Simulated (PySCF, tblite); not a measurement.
# C6H12B2ClN: geometry, infrared bands and NMR shifts

Aim: predict the infrared bands and NMR shifts of C6H12B2ClN (`CB(C)[C@@H]1C#[N+][B@@H-]1CCCl`).

The runs use tblite 0.8.0 and PySCF 2.14.0, with density-fitted response routines of our own; the level of theory stands in each step. All values are computed, except where a source is named. Atoms are numbered from 0 throughout.

## Step 1: Starting geometry

22 atoms, charge 0, multiplicity 1; geometry from: force field or distance geometry start.

Bonds of the start (Å): C0–B1 1.60, B1–C2 1.59, B1–C3 1.61, C3–C4 1.44, C4–N5 1.16, N5–B6 1.53, B6–C7 1.62, C7–C8 1.53, C8–Cl9 1.78, B6–C3 1.64, C0–H10 1.12, C0–H11 1.10, C0–H12 1.12, C2–H13 1.11, C2–H14 1.12, C2–H15 1.10, C3–H16 1.11, B6–H17 1.19, C7–H18 1.11, C7–H19 1.12, C8–H20 1.11, C8–H21 1.12.

## Step 2: Geometry optimisation with GFN2-xTB

What the job is given:

```
{"job": {"kind": "relax", "xc": "GFN2-xTB", "basis": "xTB"}, "charge": 0, "multiplicity": 1}
C     -0.556400    -1.911400     2.615000
B      0.003200    -0.847400     1.558100
C      1.081900    -1.328700     0.488400
C     -0.435900     0.697800     1.597200
C     -1.636200     0.934600     2.349300
N     -2.603500     1.275700     1.810400
B     -1.656500     1.174800     0.615700
C     -2.171300     0.083100    -0.462300
C     -3.311100     0.636500    -1.313800
Cl    -3.860600    -0.583600    -2.488600
H     -1.668700    -1.989500     2.498400
H     -0.115000    -2.909400     2.443600
H     -0.330200    -1.573600     3.656500
H      0.627500    -2.114200    -0.156000
H      1.372200    -0.460800    -0.151700
H      1.965400    -1.730700     1.010800
H      0.353300     1.452400     1.798300
H     -1.451800     2.238900     0.120800
H     -1.329300    -0.193300    -1.122500
H     -2.523500    -0.833800     0.066200
H     -2.979400     1.546100    -1.866800
H     -4.179500     0.916800    -0.668800
```

Run with:

```console
$ OMP_NUM_THREADS=1 python probes_run.py task.json out
```

This one command runs all jobs of the session in turn.

The program printed:

```text
step      E/eV     max force
  0    -783.34344    6.629
  1    -783.52869    7.205
  2    -784.01166    2.895
  3    -784.17783    2.417
  4    -784.23330    0.646
  5    -784.25335    0.475
  6    -784.27174    0.622
  7    -784.29918    0.557
  8    -784.32193    0.504
  9    -784.34795    0.603
 10    -784.38240    0.631
 11    -784.42356    0.537
 12    -784.49502    0.754
 13    -784.51779    1.021
 14    -784.55618    0.963
 15    -784.59216    1.005
 16    -784.64098    1.065
 17    -784.66303    0.693
 18    -784.69043    1.083
 19    -784.70938    1.104
 20    -784.72920    0.399
 21    -784.75060    0.563
 22    -784.77288    0.400
 23    -784.78785    0.400
 24    -784.80442    0.255
 25    -784.81648    0.255
 26    -784.83046    0.578
 27    -784.84301    0.293
 28    -784.85724    0.302
 29    -784.86598    0.321
 30    -784.87374    0.262
 31    -784.87886    0.202
 32    -784.88254    0.133
 33    -784.88476    0.120
 34    -784.88656    0.089
 35    -784.88830    0.130
 36    -784.88995    0.116
 37    -784.89137    0.143
 38    -784.89269    0.088
 39    -784.89387    0.081
 40    -784.89497    0.071
 41    -784.89586    0.065
 42    -784.89663    0.073
 43    -784.89733    0.070
 44    -784.89799    0.062
 45    -784.89860    0.057
 46    -784.89917    0.057
 47    -784.89960    0.045
 48    -784.89988    0.037
 49    -784.90011    0.033
 50    -784.90036    0.045
 51    -784.90066    0.057
 52    -784.90098    0.048
 53    -784.90128    0.039
 54    -784.90157    0.039
 55    -784.90187    0.047
 56    -784.90219    0.040
 57    -784.90254    0.059
 58    -784.90294    0.083
 59    -784.90343    0.108
 60    -784.90401    0.119
 61    -784.90461    0.116
 62    -784.90516    0.124
 63    -784.90562    0.107
 64    -784.90604    0.076
 65    -784.90644    0.048
 66    -784.90686    0.047
 67    -784.90728    0.055
 68    -784.90764    0.056
 69    -784.90792    0.040
 70    -784.90817    0.037
 71    -784.90848    0.050
 72    -784.90897    0.062
 73    -784.90965    0.074
 74    -784.91043    0.071
 75    -784.91110    0.061
 76    -784.91163    0.111
 77    -784.91212    0.098
 78    -784.91282    0.085
 79    -784.91340    0.049
 80    -784.91394    0.049
 81    -784.91442    0.055
 82    -784.91499    0.088
 83    -784.91551    0.079
 84    -784.91585    0.055
 85    -784.91609    0.036
 86    -784.91637    0.039
 87    -784.91671    0.041
 88    -784.91712    0.039
 89    -784.91751    0.049
 90    -784.91793    0.052
 91    -784.91842    0.063
 92    -784.91900    0.062
 93    -784.91950    0.046
 94    -784.91993    0.048
 95    -784.92041    0.064
 96    -784.92117    0.129
 97    -784.92235    0.135
 98    -784.92395    0.223
 99    -784.92492    0.089
100    -784.92573    0.083
101    -784.92634    0.107
102    -784.92734    0.078
103    -784.92864    0.093
104    -784.93053    0.087
105    -784.93281    0.085
106    -784.93312    0.230
107    -784.93731    0.236
108    -784.93916    0.128
109    -784.94130    0.155
110    -784.94311    0.127
111    -784.94441    0.089
112    -784.94718    0.073
113    -784.94871    0.069
114    -784.94970    0.065
115    -784.95102    0.079
116    -784.95272    0.098
117    -784.95414    0.091
118    -784.95501    0.101
119    -784.95571    0.062
120    -784.95624    0.059
121    -784.95690    0.099
122    -784.95780    0.137
123    -784.95907    0.152
124    -784.96024    0.124
125    -784.96122    0.092
126    -784.96225    0.084
127    -784.96318    0.119
128    -784.96430    0.089
129    -784.96540    0.073
130    -784.96664    0.068
131    -784.96749    0.054
132    -784.96805    0.062
133    -784.96860    0.070
134    -784.96930    0.059
135    -784.97031    0.072
136    -784.97136    0.071
137    -784.97236    0.091
138    -784.97320    0.076
139    -784.97404    0.062
140    -784.97469    0.063
141    -784.97542    0.068
142    -784.97632    0.053
143    -784.97796    0.077
144    -784.97971    0.110
145    -784.98109    0.086
146    -784.98225    0.172
147    -784.98341    0.100
148    -784.98461    0.076
149    -784.98579    0.063
150    -784.98727    0.067
151    -784.98887    0.077
152    -784.98990    0.067
153    -784.99090    0.060
154    -784.99180    0.054
155    -784.99265    0.055
156    -784.99338    0.073
157    -784.99405    0.065
158    -784.99472    0.049
159    -784.99548    0.057
160    -784.99635    0.081
161    -784.99728    0.118
162    -784.99828    0.101
163    -784.99933    0.059
164    -785.00010    0.047
165    -785.00065    0.058
166    -785.00113    0.056
167    -785.00158    0.052
168    -785.00213    0.051
169    -785.00283    0.066
170    -785.00356    0.053
171    -785.00419    0.048
172    -785.00464    0.042
173    -785.00500    0.038
174    -785.00529    0.045
175    -785.00555    0.032
176    -785.00579    0.046
177    -785.00606    0.033
178    -785.00641    0.032
179    -785.00673    0.030
180    -785.00715    0.035
181    -785.00766    0.048
182    -785.00816    0.046
183    -785.00853    0.040
184    -785.00871    0.043
185    -785.00884    0.038
186    -785.00897    0.025
187    -785.00909    0.020
188    -785.00918    0.019
189    -785.00931    0.022
190    -785.00943    0.029
191    -785.00957    0.034
192    -785.00971    0.032
193    -785.00986    0.026
194    -785.01000    0.028
195    -785.01014    0.035
196    -785.01033    0.036
197    -785.01053    0.038
198    -785.01068    0.028
199    -785.01079    0.020
200    -785.01088    0.016
201    -785.01093    0.017
202    -785.01098    0.017
203    -785.01101    0.013
204    -785.01104    0.013
205    -785.01107    0.009
```

Along the way: (not every step is listed)

```tsv
step	energy from step 0 (eV)	largest force (eV/Å)
0	0.0000	6.6287
1	-0.1852	7.2051
2	-0.6682	2.8947
3	-0.8344	2.4167
4	-0.8899	0.6464
5	-0.9099	0.4748
6	-0.9283	0.6219
7	-0.9557	0.5568
8	-0.9785	0.5037
27	-1.4996	0.2926
46	-1.5557	0.0566
65	-1.5630	0.0484
84	-1.5724	0.0553
103	-1.5852	0.0931
122	-1.6144	0.1366
141	-1.6320	0.0677
160	-1.6529	0.0809
179	-1.6633	0.0300
198	-1.6672	0.0277
200	-1.6674	0.0155
201	-1.6675	0.0171
202	-1.6675	0.0167
203	-1.6676	0.0125
204	-1.6676	0.0127
205	-1.6676	0.0093
```

Close pairs (by a distance rule), those that changed most:

```tsv
bond	before (Å)	after (Å)	change (Å)
N5–B6	1.528	3.517	+1.989
C4–B6	1.750	2.515	+0.765
C3–B6	1.637	1.579	-0.058
B6–C7	1.618	1.575	-0.043
C0–H10	1.121	1.088	-0.033
C0–B1	1.601	1.570	-0.031
C2–H14	1.117	1.087	-0.030
C8–H21	1.117	1.089	-0.028
```

The end geometry stands in the next job.

## Step 3: Harmonic vibrations with GFN2-xTB

What the job is given:

```
{"job": {"kind": "ir", "xc": "GFN2-xTB", "basis": "xTB"}, "charge": 0, "multiplicity": 1}
C     -0.587179    -2.056383     2.052021
B      0.117428    -0.776217     1.477719
C      1.595287    -0.826834     0.942976
C     -0.675742     0.619221     1.467906
C     -1.654511     0.666166     2.513301
N     -2.427380     0.721533     3.356573
B     -1.302587     0.756043     0.024616
C     -2.751479     0.208735    -0.261390
C     -3.374778     0.678460    -1.565631
Cl    -4.932843    -0.154120    -1.874690
H     -1.659561    -2.077334     1.867575
H     -0.159308    -2.992952     1.701036
H     -0.481030    -2.054433     3.138726
H      1.698523    -1.576591     0.159020
H      1.968831     0.115307     0.549362
H      2.273494    -1.142253     1.736249
H      0.041655     1.427229     1.640006
H     -0.649030     1.211107    -0.834069
H     -2.669223    -0.884932    -0.294814
H     -3.442880     0.415036     0.560396
H     -2.735401     0.459331    -2.419985
H     -3.597769     1.744423    -1.538442
```

The program printed:

```text
mode    cm-1     km/mol
  1      -7.3      1.48
  2      30.5      0.50
  3      40.1      0.20
  4      47.2      0.85
  5      74.8      2.11
  6      91.1      3.02
  7     102.1      1.92
  8     121.9      1.98
  9     171.5      4.49
 10     183.7      5.21
 11     272.5      0.51
 12     300.6      1.25
 13     306.0      1.51
 14     350.1      1.46
 15     374.0      0.58
 16     504.4      4.48
 17     552.5      1.48
 18     583.0     11.18
 19     687.7      0.93
 20     716.6      2.88
 21     720.6      4.19
 22     760.9     45.59
 23     828.3     10.75
 24     844.4     60.88
 25     859.8      2.58
 26     887.4     60.69
 27     894.3      6.49
 28     968.4    116.05
 29     997.0    184.79
 30    1055.4     60.70
 31    1059.2     20.96
 32    1092.5      0.75
 33    1107.9    340.22
 34    1135.6     98.86
 35    1167.7     99.40
 36    1221.3     22.98
 37    1241.4      0.63
 38    1246.8     93.82
 39    1299.6    143.83
 40    1385.6     55.40
 41    1392.9     27.86
 42    1442.1      6.18
 43    1447.3      5.26
 44    1473.3      1.86
 45    1480.3      0.69
 46    1481.0      2.92
 47    1490.9      2.11
 48    2394.1    274.98
 49    2637.5    107.88
 50    2920.4      6.60
 51    2935.6     16.72
 52    2971.7      3.58
 53    2987.5      7.00
 54    2988.3     11.37
 55    2990.1      8.31
 56    2999.7     21.37
 57    3016.6     10.16
 58    3029.9     38.31
 59    3034.0     14.30
 60    3039.6     34.69
```

The strongest bands and the atoms that carry them (share of the mass-weighted mode):

```tsv
cm⁻¹	km/mol	atoms
968	116.0	H17 17 %, C7 16 %, H16 15 %, C3 14 %
997	184.8	H16 36 %, H17 21 %, C3 12 %, B6 10 %
1108	340.2	B1 48 %, H16 12 %
1136	98.9	B6 35 %, H17 16 %, H19 12 %, H18 11 %
1168	99.4	B1 60 %
1300	143.8	H19 37 %, C7 24 %, H18 11 %, H20 11 %
2394	275.0	C4 60 %, N5 39 %
2638	107.9	H17 92 %
```

The optimised geometry no longer has the bonds of the starting formula, so what follows describes that rearranged structure.

## Step 4: Shielding tensors: PBE0/pcSseg-1

The job, as its differences from that of step 3:

```diff
@@ -1,2 +1,2 @@
-{"job": {"kind": "ir", "xc": "GFN2-xTB", "basis": "xTB"}, "charge": 0, "multiplicity": 1}
+{"job": {"kind": "nmr", "xc": "PBE0", "basis": "pcSseg-1"}, "charge": 0, "multiplicity": 1}
 C     -0.587179    -2.056383     2.052021
```

Method: GIAO PBE0/pcSseg-1 NMR shielding, non-relativistic, gas phase.

The program printed:

```text
coarse grid: 18816 points
cycle   1  E = -799.7282179360  dE =  9.616e-01  |g| = 6.183e-01  |ddm| = 4.173e+00
cycle   2  E = -799.6201853951  dE =  1.080e-01  |g| = 9.528e-01  |ddm| = 1.417e+00
cycle   3  E = -799.8116164159  dE = -1.914e-01  |g| = 2.641e-01  |ddm| = 9.193e-01
cycle   4  E = -799.8268744627  dE = -1.526e-02  |g| = 4.314e-02  |ddm| = 2.116e-01
cycle   5  E = -799.8272658766  dE = -3.914e-04  |g| = 1.219e-02  |ddm| = 4.925e-02
cycle   6  E = -799.8273024380  dE = -3.656e-05  |g| = 2.550e-03  |ddm| = 1.266e-02
cycle   7  E = -799.8273038538  dE = -1.416e-06  |g| = 1.120e-03  |ddm| = 3.639e-03
final grid: 176872 points
cycle   8  E = -799.8789508614  dE = -5.533e-05  |g| = 1.015e-02  |ddm| = 3.626e-02
cycle   9  E = -799.8789432934  dE =  7.568e-06  |g| = 1.145e-02  |ddm| = 1.801e-02
cycle  10  E = -799.8789764330  dE = -3.314e-05  |g| = 1.475e-03  |ddm| = 1.019e-02
cycle  11  E = -799.8789768383  dE = -4.054e-07  |g| = 5.831e-04  |ddm| = 1.649e-03
cycle  12  E = -799.8789769017  dE = -6.340e-08  |g| = 1.938e-04  |ddm| = 5.030e-04
cycle  13  E = -799.8789769100  dE = -8.289e-09  |g| = 4.012e-05  |ddm| = 1.738e-04
cycle  14  E = -799.8789769104  dE = -3.838e-10  |g| = 7.700e-06  |ddm| = 3.968e-05
converged SCF energy = -799.8789769104

GIAO shielding tensors (ppm)
atom      isotropic    diamagn.    paramagn.     s11        s22        s33       span
  0 C      170.554     253.356     -82.803    148.203    176.068    187.390     39.186
  1 B       11.691     188.513    -176.821    -57.664    -22.367    115.106    172.770
  2 C      169.199     254.982     -85.784    146.785    175.480    185.331     38.545
  3 C      135.936     257.133    -121.198     79.287    148.089    180.431    101.143
  4 C       61.350     259.900    -198.550    -54.749    -50.386    289.185    343.934
  5 N      -30.876     340.793    -371.669   -197.900   -170.379    275.650    473.550
  6 B       15.020     193.253    -178.233    -56.184    -18.395    119.639    175.823
  7 C      144.238     255.914    -111.676    114.690    147.691    170.332     55.641
  8 C      136.885     241.083    -104.198    101.684    135.322    173.647     71.963
  9 Cl     824.572    1142.305    -317.733    615.268    777.504   1080.945    465.677
 10 H       30.134      32.228      -2.094     25.935     29.868     34.598      8.663
 11 H       30.599      30.935      -0.336     26.857     29.232     35.709      8.853
 12 H       30.633      28.491       2.142     26.085     29.382     36.432     10.347
 13 H       30.851      32.481      -1.630     27.448     29.131     35.974      8.526
 14 H       30.523      34.004      -3.481     26.775     29.837     34.956      8.181
 15 H       30.498      29.622       0.876     26.773     28.812     35.909      9.136
 16 H       27.579      32.627      -5.048     23.233     28.881     30.624      7.391
 17 H       24.165      33.295      -9.131     17.641     26.014     28.839     11.198
 18 H       30.344      33.451      -3.107     24.888     31.137     35.006     10.117
 19 H       28.477      31.972      -3.495     23.004     28.382     34.044     11.040
 20 H       27.769      28.107      -0.338     21.576     27.651     34.081     12.506
 21 H       27.876      26.774       1.102     21.976     28.021     33.632     11.656
```

Run time: 1.8 min. Hardware: 1 thread of Arm Neoverse N1, shared host; peak memory 1.1 GiB.

The references, computed at this level on geometries of the same kind, shield at (ppm): ¹H TMS 31.72, ¹³C TMS 186.9, ¹⁵N NH3 267.7, ¹¹B BF3·OEt2 100.1, ³⁵Cl HCl 950. Their shielding less the atom's gives the shift. The references are single molecules in the gas phase, so shifts against H2O, NH3, PH3, H3PO4 or CFCl3 are not on the usual liquid scales and can be off by tens of ppm. Each atom is listed at this fixed geometry, with no averaging over motion; a spectrum would average atoms that exchange fast.

```tsv
atoms	σ (ppm)	δ (ppm)
C4	61.3	125.6
C3	135.9	51.0
C8	136.9	50.0
C7	144.2	42.7
C2	169.2	17.7
C0	170.6	16.4
H17	24.16	7.55
H16	27.58	4.14
H20	27.77	3.95
H21	27.88	3.84
H19	28.48	3.24
H10	30.13	1.58
H18	30.34	1.37
H15	30.50	1.22
H14	30.52	1.19
H11	30.60	1.12
H12	30.63	1.08
H13	30.85	0.87
B1	11.7	88.4
B6	15.0	85.0
N5	-30.9	298.6
Cl9	825	125
```

Charges from the same density, by scheme (e):

```tsv
atoms	Mulliken	IAO	Hirshfeld	ESP fit
C0	-0.49	-0.58	-0.19	-0.62
B1	0.42	0.37	0.23	0.69
C2	-0.50	-0.58	-0.19	-0.74
C3	-0.63	-0.42	-0.13	-0.61
C4	0.09	0.15	0.08	0.44
N5	-0.25	-0.28	-0.24	-0.52
B6	0.42	0.22	0.20	0.45
C7	-0.48	-0.41	-0.14	-0.04
C8	-0.20	-0.22	-0.03	-0.35
Cl9	-0.16	-0.13	-0.09	-0.15
```

Mayer bond orders: C0–B1 1.10, B1–C2 1.10, B1–C3 0.88, C3–C4 1.05, C4–N5 3.04, N5–B6 0.02, B6–C7 1.01, C7–C8 1.03, C8–Cl9 0.99, B6–C3 0.91.


## Step 5: Outcome

| quantity | value |
| --- | --- |
| strongest single infrared mode (GFN2-xTB) | 1108 cm⁻¹, 340 km/mol |
| zero-point energy (GFN2-xTB) | 106.4 kcal/mol |
| ¹³C shifts against TMS (PBE0/pcSseg-1) | 125.6, 51.0, 50.0, 42.7, 17.7, 16.4 ppm |
| ¹H shifts against TMS (PBE0/pcSseg-1) | 7.55, 4.14, 3.95, 3.84, 3.24, 1.58, 1.37, 1.22, 1.19, 1.12, 1.08, 0.87 ppm |
| ¹¹B shifts against BF3·OEt2 (PBE0/pcSseg-1) | 88.4, 85.0 ppm |
| ¹⁵N shifts against NH3 (PBE0/pcSseg-1) | 298.6 ppm |
| ³⁵Cl shifts against HCl (PBE0/pcSseg-1) | 125 ppm |

**Reading.** The optimisation took 205 steps and gained 1.668 eV; among the close pairs (by a distance rule), N5–B6 changed most, from 1.528 to 3.517 Å. The lowest mode is slightly imaginary (7i cm⁻¹), a soft motion within the noise of the Hessian, so the minimum is not strictly shown. The strongest single mode, at 1108 cm⁻¹, is spread over many atoms; the largest shares are those of B1, H16. Unscaled tight-binding wavenumbers are off by several per cent, some by more. Its intensities can rank the bands wrongly. The structure rearranged or came apart on optimisation; the results belong to the end geometry, not to the formula as drawn. Shifts at one fixed geometry are not the observed spectrum, which averages over the motion.
